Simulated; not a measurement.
# GaP (oS24): the structure under pressure, part 3 of 3

The task, for GaP (oS24): follow the structure under pressure.

DFT LDA, scalar-relativistic, plane waves, PAW.

**4. Cell and atoms relaxed at 12 GPa**

It takes the final geometry of step 3.

File input.yaml:

```yaml
crystal:
  lattice:
    - [2.3818765042, -2.506700331, 0.0]
    - [2.3818765042, 2.506700331, 0.0]
    - [0.0, 0.0, 13.8706136067]
  atoms:
    - { symbol: Ga, position: [0.9074392876, 0.0925607124, 0.5908525709] }
    - { symbol: Ga, position: [0.0925607124, 0.9074392876, 0.4091474291] }
    - { symbol: Ga, position: [0.0925607124, 0.9074392876, 0.0908525709] }
    - { symbol: Ga, position: [0.9074392876, 0.0925607124, 0.9091474291] }
    - { symbol: Ga, position: [0.4266622454, 0.5733377546, 0.25] }
    - { symbol: Ga, position: [0.5733377546, 0.4266622454, 0.75] }
    - { symbol: P, position: [0.5957502421, 0.4042497579, 0.0715364293] }
    - { symbol: P, position: [0.4042497579, 0.5957502421, 0.9284635707] }
    - { symbol: P, position: [0.4042497579, 0.5957502421, 0.5715364293] }
    - { symbol: P, position: [0.5957502421, 0.4042497579, 0.4284635707] }
    - { symbol: P, position: [0.9074746584, 0.0925253416, 0.25] }
    - { symbol: P, position: [0.0925253416, 0.9074746584, 0.75] }
scf:
  occupations: { method: gaussian, width: 0.1 }
output:
  forces: true
  stress: true
  eigenvalues: true
hamiltonian:
  xc: lda
basis:
  ecutwfc: 500
kpoints:
  mp_grid: { grid: [12, 12, 4] }
relax:
  f_tol: 0.005
  max_steps: 60
  cell: { stress_tol: 0.05, p_target: 12 }
```

The run is started by

```
$ dft run input.yaml --threads 4 --pin off --max-ram 10240MiB --backend cpu --events-out ev --progress --plain --runs-dir out
```

The program printed:

```text
Warning: RAYON_NUM_THREADS=4 ignored (pool sized by the plan → 4); use --threads N
Engine: dft, aarch64-unknown-linux-gnu
Pseudopotentials: kind: paw
Pseudopotential: Ga, paw, valence charge 13, recommended cutoff 420 eV (normal), Ga.paw
Pseudopotential: P, paw, valence charge 5, recommended cutoff 420 eV (normal), P.paw
Functional definition: SPW92
  exchange = slater_x
  correlation = pw_c
Crystal: 12 atoms, lattice volume = 165.633 Å³
Basis set: ecut = 500 eV, 4211 PW (Γ)
Bands: 66, of which v1, the nominal top of the filled ones, is band 54 counted from 1 (53 counted from 0)
Symmetry: 8 space group operations
Space group: Cmcm (ITA 63), of the structure as read, at distance tolerance 5.5e-5 Å
k-points: 129 of 576
Non-local potential: Ga, projectors of the file, l = 0: 2, l = 1: 2, l = 2: 3, l = 3: 1
Non-local potential: P, projectors of the file, l = 0: 2, l = 1: 2, l = 2: 2
PAW form: soft (Blöchl's): semilocal exchange-correlation on the pseudo side does not see the compensation charge
PAW frozen core: Ga, regenerated for the run's functional, and the local potential with it (the file was generated under x = pbe(κ = 0.804, μ = 0.2195149727645171), c = pbe(β = 0.06672455060314922))
PAW frozen core: P, regenerated for the run's functional, and the local potential with it (the file was generated under x = pbe(κ = 0.804, μ = 0.2195149727645171), c = pbe(β = 0.06672455060314922))
PAW one-centre angular grid: Ga, 590 points (default); XC on 64 Gauss nodes
PAW one-centre angular grid: P, 110 points (default); XC on 64 Gauss nodes
Initial density: superposition of atomic densities (neutral atoms: chi_scale 0, normalization atom), corrected by the library's trained network
Initial wavefunctions: pseudopotential atomic-orbital guess
Functional: x = slater, c = lda
SCF iter   1: F=—  HF=-26597.166016 eV  |F-HF|=—  |Δ(HF+E_count)|=         —  Δρ=8.48e-3  dr2=6.63e-2  ethr=1.77e-3  ⟨swp⟩=7.6  Hψ=34508  notcnv=0  defer=59
preconditioner: auto → Kerker (q_TF=auto, 2.541 Å⁻¹)  [metal: Δε(μ)=0.025 eV  Ē_g=14.254 eV  σ=0.100 eV  W_gap=0.14  n_scr=40 (ndim 8)  ℏωp=30.0 eV  f_vac=0.000  D(μ)=3.16/eV (n_scr^D=12)]
SCF iter   2: F=—  HF=-26597.151215 eV  |F-HF|=—  |Δ(HF+E_count)|=   1.48e-2  Δρ=4.41e-3  dr2=2.56e-2  ethr=6.13e-5  ⟨swp⟩=2.1  Hψ=16342  notcnv=0  defer=88
SCF iter   3: F=—  HF=-26597.144802 eV  |F-HF|=—  |Δ(HF+E_count)|=   6.41e-3  Δρ=1.52e-3  dr2=1.66e-3  ethr=2.37e-5  ⟨swp⟩=2.0  Hψ=14515  notcnv=0  defer=88
SCF iter   4: F=—  HF=-26597.142372 eV  |F-HF|=—  |Δ(HF+E_count)|=   2.43e-3  Δρ=3.75e-4  dr2=2.06e-4  ethr=1.54e-6  ⟨swp⟩=2.2  Hψ=13336  notcnv=0  defer=88
SCF iter   5: F=—  HF=-26597.142292 eV  |F-HF|=—  |Δ(HF+E_count)|=   7.96e-5  Δρ=7.82e-5  dr2=1.05e-5  ethr=1.91e-7  ⟨swp⟩=2.1  Hψ=14315  notcnv=0  defer=88
SCF iter   6: F=—  HF=-26597.142217 eV  |F-HF|=—  |Δ(HF+E_count)|=   7.49e-5  Δρ=1.98e-5  dr2=7.70e-7  ethr=9.71e-9  ⟨swp⟩=2.0  Hψ=14681  notcnv=0  defer=88
SCF iter   7: F=—  HF=-26597.142217 eV  |F-HF|=—  |Δ(HF+E_count)|=   8.98e-8  Δρ=1.08e-5  dr2=2.55e-7  ethr=9.26e-11  ⟨swp⟩=9.9  Hψ=39007  notcnv=0
SCF iter   8: F=-26597.142217 eV  HF=-26597.142217 eV  |F-HF|=5.41e-8  |Δ(HF+E_count)|=   1.52e-7  Δρ=4.39e-6  dr2=5.15e-8  ethr=9.26e-11  ⟨swp⟩=4.4  Hψ=30924  notcnv=0
SCF 1 converged in 8 iterations: F = -26597.142217 eV  dr2 = 5.15e-8
relax step   1: F+E_penalty+E_count = -26597.14221717 eV  Δ(F+E_penalty+E_count) = +0.000e0 eV  max|allowed force component| = 7.706e-4 eV/Å  Δτ_max = 0.0000 Å  P = +18.002 GPa  Ω = 165.633 Å³  (8 SCF iters, dr2 threshold 1.00e-7 eV, accepted)
Crystal: 12 atoms, lattice volume = 171.604 Å³
Basis set: ecut = 500 eV, 4387 PW (Γ)
Initial density: handed on by an earlier stage of this run
Initial wavefunctions: those handed on with the density
iter 1 solved again at ethr=4.37e-6 eV; its pass at ethr=3.10e-3 eV (dr2=4.72e-3 eV) is discarded
SCF iter   1: F=—  HF=-26597.715220 eV  |F-HF|=—  |Δ(HF+E_count)|=         —  Δρ=2.12e-3  dr2=5.00e-3  ethr=4.37e-6  ⟨swp⟩=2.1  Hψ=46681  notcnv=0
preconditioner: auto → Kerker (q_TF=auto, 2.526 Å⁻¹)  [metal: Δε(μ)=0.015 eV  Ē_g=14.109 eV  σ=0.100 eV  W_gap=0.08  n_scr=44 (ndim 8)  ℏωp=29.5 eV  f_vac=0.000  D(μ)=3.51/eV (n_scr^D=20)]
SCF iter   2: F=—  HF=-26597.714021 eV  |F-HF|=—  |Δ(HF+E_count)|=   1.20e-3  Δρ=1.23e-3  dr2=1.68e-3  ethr=4.37e-6  ⟨swp⟩=1.0  Hψ=8514  notcnv=0
SCF iter   3: F=—  HF=-26597.713642 eV  |F-HF|=—  |Δ(HF+E_count)|=   3.79e-4  Δρ=1.82e-4  dr2=3.86e-5  ethr=1.55e-6  ⟨swp⟩=2.1  Hψ=14755  notcnv=0
SCF iter   4: F=—  HF=-26597.713535 eV  |F-HF|=—  |Δ(HF+E_count)|=   1.07e-4  Δρ=1.28e-4  dr2=1.57e-5  ethr=3.57e-8  ⟨swp⟩=2.0  Hψ=15522  notcnv=0
SCF iter   5: F=-26597.713534 eV  HF=-26597.713534 eV  |F-HF|=4.98e-7  |Δ(HF+E_count)|=   1.04e-6  Δρ=2.27e-5  dr2=7.73e-7  ethr=1.11e-9  ⟨swp⟩=5.1  Hψ=43856  notcnv=0
SCF 2 converged in 5 iterations: F = -26597.713534 eV  dr2 = 7.73e-7
relax step   2: F+E_penalty+E_count = -26597.71353385 eV  Δ(F+E_penalty+E_count) = -5.713e-1 eV  max|allowed force component| = 6.084e-2 eV/Å  Δτ_max = 0.0252 Å  P = +12.693 GPa  Ω = 171.604 Å³  energy of the carried Pulay correction = -5.587e-4 eV  (5 SCF iters, dr2 threshold 1.20e-6 eV, accepted)
Crystal: 12 atoms, lattice volume = 172.770 Å³
Basis set: ecut = 500 eV, 4419 PW (Γ)
iter 1 solved again at ethr=4.40e-7 eV; its pass at ethr=3.10e-3 eV (dr2=4.75e-4 eV) is discarded
SCF iter   1: F=—  HF=-26597.807983 eV  |F-HF|=—  |Δ(HF+E_count)|=         —  Δρ=8.38e-4  dr2=5.22e-4  ethr=4.40e-7  ⟨swp⟩=3.6  Hψ=43629  notcnv=0
preconditioner: auto → Kerker (q_TF=auto, 2.523 Å⁻¹)  [metal: Δε(μ)=0.011 eV  Ē_g=14.064 eV  σ=0.100 eV  W_gap=0.06  n_scr=44 (ndim 8)  ℏωp=29.4 eV  f_vac=0.000  D(μ)=3.66/eV (n_scr^D=20)]
SCF iter   2: F=—  HF=-26597.807913 eV  |F-HF|=—  |Δ(HF+E_count)|=   7.02e-5  Δρ=4.83e-4  dr2=1.94e-4  ethr=4.40e-7  ⟨swp⟩=1.0  Hψ=8514  notcnv=0
SCF iter   3: F=—  HF=-26597.807883 eV  |F-HF|=—  |Δ(HF+E_count)|=   2.96e-5  Δρ=5.73e-5  dr2=3.65e-6  ethr=1.79e-7  ⟨swp⟩=2.1  Hψ=15528  notcnv=0
SCF iter   4: F=-26597.807879 eV  HF=-26597.807880 eV  |F-HF|=7.62e-7  |Δ(HF+E_count)|=   3.34e-6  Δρ=3.66e-5  dr2=1.08e-6  ethr=1.11e-9  ⟨swp⟩=8.2  Hψ=45236  notcnv=0
SCF 3 converged in 4 iterations: F = -26597.807879 eV  dr2 = 1.08e-6
relax step   3: F+E_penalty+E_count = -26597.80787928 eV  Δ(F+E_penalty+E_count) = -9.435e-2 eV  max|allowed force component| = 6.293e-2 eV/Å  Δτ_max = 0.0100 Å  P = +11.921 GPa  Ω = 172.770 Å³  energy of the carried Pulay correction = -6.658e-4 eV  (4 SCF iters, dr2 threshold 1.20e-6 eV, accepted)
[... from here on, the SCF cycles and remarks between the steps are left out ...]
relax step   4: F+E_penalty+E_count = -26597.97101485 eV  Δ(F+E_penalty+E_count) = -1.631e-1 eV  max|allowed force component| = 1.214e-1 eV/Å  Δτ_max = 0.1685 Å  P = +12.044 GPa  Ω = 175.113 Å³  energy of the carried Pulay correction = -8.894e-4 eV  (7 SCF iters, dr2 threshold 5.33e-7 eV, rejected (line search))
relax step   5: F+E_penalty+E_count = -26597.89972835 eV  Δ(F+E_penalty+E_count) = -9.185e-2 eV  max|allowed force component| = 7.455e-2 eV/Å  Δτ_max = 0.0723 Å  P = +12.138 GPa  Ω = 173.707 Å³  energy of the carried Pulay correction = -7.563e-4 eV  (10 SCF iters, accepted)
relax step   6: F+E_penalty+E_count = -26597.98906030 eV  Δ(F+E_penalty+E_count) = -8.933e-2 eV  max|allowed force component| = 7.008e-2 eV/Å  Δτ_max = 0.0806 Å  P = +11.892 GPa  Ω = 175.021 Å³  energy of the carried Pulay correction = -8.834e-4 eV  (7 SCF iters, dr2 threshold 4.74e-7 eV, rejected (line search))
relax step   7: F+E_penalty+E_count = -26597.93066243 eV  Δ(F+E_penalty+E_count) = -3.093e-2 eV  max|allowed force component| = 2.441e-2 eV/Å  Δτ_max = 0.0403 Å  P = +12.090 GPa  Ω = 174.047 Å³  energy of the carried Pulay correction = -7.903e-4 eV  (11 SCF iters, accepted)
relax step   8: F+E_penalty+E_count = -26597.94371375 eV  Δ(F+E_penalty+E_count) = -1.305e-2 eV  max|allowed force component| = 1.477e-2 eV/Å  Δτ_max = 0.0184 Å  P = +11.986 GPa  Ω = 174.215 Å³  energy of the carried Pulay correction = -8.062e-4 eV  (5 SCF iters, dr2 threshold 8.42e-8 eV, accepted)
relax step   9: F+E_penalty+E_count = -26597.93954185 eV  Δ(F+E_penalty+E_count) = +4.172e-3 eV  max|allowed force component| = 1.110e-2 eV/Å  Δτ_max = 0.0053 Å  P = +12.020 GPa  Ω = 174.159 Å³  energy of the carried Pulay correction = -8.016e-4 eV  (6 SCF iters, dr2 threshold 1.36e-8 eV, accepted)
relax step  10: F+E_penalty+E_count = -26597.93931504 eV  Δ(F+E_penalty+E_count) = +2.268e-4 eV  max|allowed force component| = 2.315e-3 eV/Å  Δτ_max = 0.0027 Å  P = +11.999 GPa  Ω = 174.155 Å³  energy of the carried Pulay correction = -8.009e-4 eV  (6 SCF iters, dr2 threshold 1.56e-8 eV, accepted)
Initial wavefunctions: pseudopotential atomic-orbital guess (no wavefunctions were taken with the density)
iter 1 solved again at ethr=2.53e-7 eV; its pass at ethr=3.10e-3 eV (dr2=2.74e-4 eV) is discarded
SCF iter   1: F=—  HF=-26597.940269 eV  |F-HF|=—  |Δ(HF+E_count)|=         —  Δρ=2.14e-4  dr2=1.90e-6  ethr=2.53e-7  ⟨swp⟩=3.1  Hψ=56685  notcnv=0
preconditioner: auto → Kerker (q_TF=auto, 2.519 Å⁻¹)  [metal: Δε(μ)=0.003 eV  Ē_g=14.040 eV  σ=0.100 eV  W_gap=0.02  n_scr=48 (ndim 8)  ℏωp=29.2 eV  f_vac=0.000  D(μ)=2.56/eV (n_scr^D=6)]
SCF iter   2: F=—  HF=-26597.940224 eV  |F-HF|=—  |Δ(HF+E_count)|=   4.48e-5  Δρ=1.10e-4  dr2=7.95e-7  ethr=1.75e-9  ⟨swp⟩=2.0  Hψ=15332  notcnv=0
SCF iter   3: F=—  HF=-26597.940235 eV  |F-HF|=—  |Δ(HF+E_count)|=   1.08e-5  Δρ=1.55e-5  dr2=1.08e-8  ethr=7.36e-10  ⟨swp⟩=2.0  Hψ=12508  notcnv=0
SCF iter   4: F=—  HF=-26597.940235 eV  |F-HF|=—  |Δ(HF+E_count)|=   1.32e-7  Δρ=3.42e-6  dr2=4.41e-9  ethr=1.00e-11  ⟨swp⟩=2.0  Hψ=15540  notcnv=0
SCF iter   5: F=—  HF=-26597.940235 eV  |F-HF|=—  |Δ(HF+E_count)|=   1.10e-8  Δρ=5.94e-7  dr2=1.35e-10  ethr=4.09e-12  ⟨swp⟩=2.0  Hψ=15512  notcnv=0
SCF iter   6: F=-26597.940235 eV  HF=-26597.940235 eV  |F-HF|=1.82e-11  |Δ(HF+E_count)|=  2.36e-10  Δρ=9.87e-8  dr2=1.63e-11  ethr=1.00e-12  ⟨swp⟩=5.8  Hψ=34249  notcnv=0
SCF 11 converged in 6 iterations: F = -26597.940235 eV  dr2 = 1.63e-11
relax step  11: F+E_penalty+E_count = -26597.94023479 eV  Δ(F+E_penalty+E_count) = -9.198e-4 eV  max|allowed force component| = 2.327e-3 eV/Å  Δτ_max = 0.0000 Å  P = +12.002 GPa  Ω = 174.155 Å³  stress off target by 2.03e-2 GPa  SCF on the basis re-selected at this cell (its energy is not comparable with the rows above)  (6 SCF iters)
basis re-selected at this cell: Δ(F+E_penalty+E_count) = -9.198e-4 eV, ΔP = +0.003 GPa vs the last step (what re-selecting the basis moved, of the pressure what is left beyond the Pulay correction that the steps carried, after the strain that the cell walked since its last selection, with what the two solves' SCF thresholds leave and, on support functions, any second-order correction that the steps lacked; it is no measure of the basis error at this ecutwfc). This SCF's stress stands 2.03e-2 GPa from its target on what of the cell is left free (relax.cell.stress_tol is 5.00e-2 GPa) and its largest allowed force component is 2.33e-3 eV/Å (relax.f_tol is 5.00e-3 eV/Å): within both
SCF converged after 6 iterations
Free energy (F): -26597.940235 eV
Harris-Foulkes:  -26597.940235 eV  (|F-HF|=1.82e-11)
Internal energy: -26597.927442 eV  (E = F + TS)
E sigma→0 (E₀):  -26597.933838 eV
Entropy (-TS):   -0.012793 eV (-1.066 meV/atom)
Fermi energy:    12.208529 eV
--- Per-component energies (eV) ---
  E_band       = 88.490651
  E_kinetic    = 1149.028665
  E_local      = -11222.323848  (includes V_loc(G=0)·N_el)
  E_nonlocal   = 2769.279187
  E_hartree    = 5325.606380
  E_xc         = -798.428353
  E_vxc        = -740.268285  (∫ρ·V_xc dr)
  E_paw        = -14708.968739  (= ΣΔE_a)
  E_vpaw       = -2518.437147  (= ΣTr[D̂ρ^β])
  E_aug_tail   = -0.000213  (compensation charges beyond the density's cutoff)
  E_ewald      = -9123.195510
  E_core_change = 11.074988  (= ΣΔE_core)
  E_smearing   = -0.012793  (= −TS)
  E_closure    = -0.000000  (closes the sum)
  Σ components = -26597.940235   (vs F -26597.940235, Δ=0.00e0)
--- Forces (eV/Å), atoms counted from 1 ---
  atom   1  Ga    -0.00000000     0.00012276    -0.00096981
  atom   2  Ga    -0.00000000    -0.00012276     0.00096981
  atom   3  Ga    -0.00000000    -0.00012276    -0.00096981
  atom   4  Ga     0.00000000     0.00012276     0.00096981
  atom   5  Ga     0.00000000     0.00006992     0.00000000
  atom   6  Ga     0.00000000    -0.00006992     0.00000000
  atom   7  P      0.00000000     0.00232709     0.00003402
  atom   8  P      0.00000000    -0.00232709    -0.00003402
  atom   9  P      0.00000000    -0.00232709     0.00003402
  atom  10  P     -0.00000000     0.00232709    -0.00003402
  atom  11  P      0.00000000    -0.00025514     0.00000000
  atom  12  P      0.00000000     0.00025514     0.00000000
  max |Σ_I F_I| component: 1.41e-17 eV/Å
--- Stress (GPa, compression-positive) ---
       12.002726       0.000000       0.000000
        0.000000      11.983519       0.000000
        0.000000       0.000000      12.020255
  P = ⅓ Tr σ = 12.0022 GPa (120.022 kbar)
--- Band table (eV; the first three rows and the last of 129) ---
  k-point 0: bands = ["-3.5762", "-3.5296", "-3.5254", "-3.4033", "-3.3704", "-3.2680", "-3.2668", "-3.2604", "-3.2497", "-3.2472", "-3.2445", "-3.2231", "-3.2184", "-3.2167", "-3.2164", "-3.2149", "-3.2121", "-3.2031", "-3.2010", "-3.2008", "-3.1809", "-3.1644", "-3.1624", "-3.1422", "-3.1383", "-3.1173", "-3.1100", "-3.1083", "-3.1075", "-3.1004", "-3.0855", "-2.7013", "-2.1302", "-0.6065", "0.0762", "2.3338", "4.2305", "7.3635", "7.8437", "8.0900", "8.1510", "8.4462", "8.5363", "8.5931", "8.8054", "8.8753", "9.0618", "9.1367", "9.9734", "10.2474", "10.6484", "10.7708", "10.7793", "11.2943", "11.5877", "11.6889", "12.7561", "13.7302", "15.0306", "15.0770", "15.2321", "15.5691", "16.0958", "16.3975", "16.5600", "16.9026"]
  k-point 1: bands = ["-3.5728", "-3.5482", "-3.5015", "-3.4343", "-3.3344", "-3.2659", "-3.2619", "-3.2612", "-3.2591", "-3.2529", "-3.2505", "-3.2332", "-3.2176", "-3.2165", "-3.2150", "-3.2051", "-3.2026", "-3.2015", "-3.2011", "-3.2005", "-3.1821", "-3.1724", "-3.1467", "-3.1434", "-3.1328", "-3.1192", "-3.1064", "-3.1031", "-3.1014", "-3.0975", "-3.0852", "-2.8256", "-1.9205", "-0.9821", "0.5221", "1.9481", "4.6740", "6.5534", "8.0889", "8.1856", "8.3919", "8.3932", "8.4775", "8.7050", "8.7331", "9.0439", "9.2297", "9.2793", "9.8050", "10.3735", "10.4174", "10.6176", "10.6947", "10.7858", "11.7177", "12.3478", "12.6327", "14.1641", "14.5307", "15.0899", "15.1613", "15.4670", "15.7515", "16.1225", "16.8176", "16.8234"]
  k-point 2: bands = ["-3.5633", "-3.5633", "-3.4704", "-3.4704", "-3.2926", "-3.2926", "-3.2600", "-3.2600", "-3.2555", "-3.2555", "-3.2484", "-3.2484", "-3.2167", "-3.2167", "-3.2101", "-3.2101", "-3.2013", "-3.2013", "-3.1874", "-3.1874", "-3.1874", "-3.1874", "-3.1419", "-3.1419", "-3.1247", "-3.1247", "-3.1039", "-3.1039", "-3.0946", "-3.0946", "-2.9973", "-2.9973", "-1.4935", "-1.4935", "1.2353", "1.2353", "5.5581", "5.5581", "8.2056", "8.2056", "8.2912", "8.2912", "8.5685", "8.5685", "9.1555", "9.1555", "9.5365", "9.5365", "9.8143", "9.8143", "10.4499", "10.4499", "10.5241", "10.5241", "12.1461", "12.1461", "13.4435", "13.4435", "15.0768", "15.0768", "15.2590", "15.2590", "15.3950", "15.3950", "17.3329", "17.3329"]
  k-point 128: bands = ["-3.6117", "-3.6117", "-3.5368", "-3.5368", "-3.4462", "-3.4462", "-3.3522", "-3.3522", "-3.3057", "-3.3057", "-3.2880", "-3.2880", "-3.2171", "-3.2171", "-3.1963", "-3.1963", "-3.1954", "-3.1954", "-3.1433", "-3.1433", "-3.1089", "-3.1089", "-3.0994", "-3.0994", "-3.0873", "-3.0873", "-3.0792", "-3.0792", "-3.0604", "-3.0604", "0.5339", "0.5339", "1.9708", "1.9708", "3.1595", "3.1595", "4.7118", "4.7118", "4.7774", "4.7774", "5.1950", "5.1950", "5.4644", "5.4644", "6.1481", "6.1481", "6.6891", "6.6891", "7.5044", "7.5044", "7.9776", "7.9776", "8.2921", "8.2921", "10.2943", "10.2943", "11.6431", "11.6431", "13.4785", "13.4785", "15.2180", "15.2180", "15.6781", "15.6781", "17.2047", "17.2047"]
--- Relaxed structure (10 steps of the walk, 8 accepted, 1 SCFs on fresh bases) ---
  F+E_penalty+E_count = -26597.94023479 eV   max|allowed force component| = 2.327e-3 eV/Å   (the final SCF, on the basis selected at the relaxed cell)
  cell:  # Å, volume = 174.1552 Å³
    - [2.4267133271664427, -2.50656363548743, 0.0]
    - [2.4267133271664427, 2.50656363548743, 0.0]
    - [0.0, 0.0, 14.315587610442766]
  atoms:
    - { symbol: Ga, position: [0.9240128487907537, 0.0759871512092462, 0.590184334297865] }
    - { symbol: Ga, position: [0.0759871512092462, 0.9240128487907537, 0.4098156657021351] }
    - { symbol: Ga, position: [0.0759871512092462, 0.9240128487907537, 0.09018433429786493] }
    - { symbol: Ga, position: [0.9240128487907537, 0.0759871512092462, 0.9098156657021351] }
    - { symbol: Ga, position: [0.4400385231372703, 0.5599614768627297, 0.25] }
    - { symbol: Ga, position: [0.5599614768627297, 0.4400385231372703, 0.7500000000000001] }
    - { symbol: P, position: [0.5772008775591538, 0.42279912244084616, 0.07209945004519941] }
    - { symbol: P, position: [0.42279912244084616, 0.5772008775591538, 0.9279005499548005] }
    - { symbol: P, position: [0.42279912244084616, 0.5772008775591538, 0.5720994500451995] }
    - { symbol: P, position: [0.5772008775591538, 0.42279912244084616, 0.4279005499548007] }
    - { symbol: P, position: [0.9313839632097591, 0.06861603679024092, 0.25] }
    - { symbol: P, position: [0.06861603679024092, 0.9313839632097591, 0.7500000000000001] }
```

It took 4.8 min on 4 threads of Arm Neoverse V2, shared host; peak memory 1.6 GiB.

The steps of the relaxation:

```
step  energy from step 1 (eV/cell)  largest force component (eV/Å)  pressure (GPa)  volume (Å³)
   1                        0.0000                          0.0008           18.00       165.63
   2                       -0.5713                          0.0608           12.69       171.60
   3                       -0.6657                          0.0629           11.92       172.77
   4                       -0.8288                          0.1214           12.04       175.11
   5                       -0.7575                          0.0746           12.14       173.71
   6                       -0.8468                          0.0701           11.89       175.02
   7                       -0.7884                          0.0244           12.09       174.05
   8                       -0.8015                          0.0148           11.99       174.22
   9                       -0.7973                          0.0111           12.02       174.16
  10                       -0.7971                          0.0023           12.00       174.16
  11                       -0.7980                          0.0023           12.00       174.16
```

Step 1 is the start. Step 11 repeats the geometry before it on a plane-wave basis chosen anew for that cell, so its energy need not be comparable with the rows above. Steps 4, 6 were tried and not accepted.

Lengths and angles in the start's conventional setting:

«Before» is this run's own start.

|  | before | after | change |
| --- | --- | --- | --- |
| a (Å) | 4.764 | 4.853 | +1.9 % |
| b (Å) | 5.013 | 5.013 | 0.0 % |
| c (Å) | 13.871 | 14.316 | +3.2 % |
| volume (Å³/atom) | 13.80 | 14.51 | +5.1 % |
| shortest distance (Å) | 2.205 | 2.205 | 0.0 % |
| space group (0.01 Å) | Cmcm | Cmcm | same |

The run keeps the 8 symmetry operations of the start, so it could not have lowered the symmetry.

**5. Results**

This closing draws on all 3 parts.

| step | volume (Å³/atom) | pressure (GPa) | energy above the lowest (meV/atom) | gap on the mesh (eV) | time |
| --- | --- | --- | --- | --- | --- |
| 2 | 13.31 | 24.0 | 131.2 | 0.00 | 3.4 min |
| 3 | 13.80 | 18.0 | 66.6 | 0.00 | 3.2 min |
| 4 | 14.51 | 12.0 | 0.0 | 0.00 | 4.8 min |

In words: From 12 to 24 GPa the volume falls by 8.3 %; both ends are metals on the mesh. The space group stays Cmcm, which the runs' symmetry holds.
